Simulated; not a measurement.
# ZnNi3: the cost of one run

Program: an electronic-structure code. Level of theory: DFT PBEsol, scalar-relativistic, plane waves, PAW. These are calculated values, not measurements.

1 further run of the same task is left out (set aside as unsound or not needed). Runs told in other sessions of the task aren't counted.

## (1) The system as given

It takes space group Pm-3m (No. 221, cubic). Conventional cell: a = 3.875 Å, b = 3.875 Å, c = 3.875 Å, α = 90.00°, β = 90.00°, γ = 90.00°. Zn (site symmetry m-3m) is surrounded by 12 Pt at 2.74 Å. Around Pt (site symmetry 4/mmm) lie 4 Zn at 2.74 Å and 8 Pt at 2.74 Å.

Coordinates:

```cif
data_structure
_symmetry_space_group_name_H-M 'P 1'
_symmetry_Int_Tables_number 1
_cell_length_a 3.8747
_cell_length_b 3.8747
_cell_length_c 3.8747
_cell_angle_alpha 90.000
_cell_angle_beta 90.000
_cell_angle_gamma 90.000
_cell_volume 58.17
loop_
_atom_site_label
_atom_site_type_symbol
_atom_site_fract_x
_atom_site_fract_y
_atom_site_fract_z
_atom_site_occupancy
Zn1 Zn 0.00000 0.00000 0.00000 1
Pt1 Pt 0.00000 0.50000 0.50000 1
Pt2 Pt 0.50000 0.00000 0.50000 1
Pt3 Pt 0.50000 0.50000 0.00000 1
```

This cell was relaxed beforehand with the same method: volume 14.54 Å³/atom, gap on the mesh none (metal).

## (2) Swap Pt → Ni

The start of ZnNi3: fractional positions of relaxed ZnPt3, cell scaled by 0.954, a guess from tabulated radii. Atoms that may carry a moment start with parallel spins.

## (3) Probe: one point at the start (ZnNi3)

File input.yaml:

```yaml
crystal:
  lattice:
    - [3.6965206082, 0.0, 0.0]
    - [0.0, 3.6965206082, 0.0]
    - [0.0, 0.0, 3.6965206082]
  atoms:
    - { symbol: Zn, position: [0.0, 0.0, 0.0] }
    - { symbol: Ni, position: [0.0, 0.5, 0.5], spin: 2.0 }
    - { symbol: Ni, position: [0.5, 0.0, 0.5], spin: 2.0 }
    - { symbol: Ni, position: [0.5, 0.5, 0.0], spin: 2.0 }
basis:
  ecutwfc: 420
kpoints:
  mp_grid: { grid: [6, 6, 6] }
hamiltonian:
  xc: pbesol
scf:
  occupations: { method: gaussian, width: 0.1 }
  lower_state_search: "off"
output:
  forces: true
  stress: true
  eigenvalues: true
  populations: true
magnetization:
  spin_polarized: true
```

The run is started by

```bash
> dft run input.yaml --threads 1 --pin off --max-ram 2560MiB --backend cpu --events-out ev --progress --plain --runs-dir out
```

What time and memory should one allow on 1 thread of Arm Neoverse V2, shared host?

About 8.2 s, with a peak of 0.37 GiB.
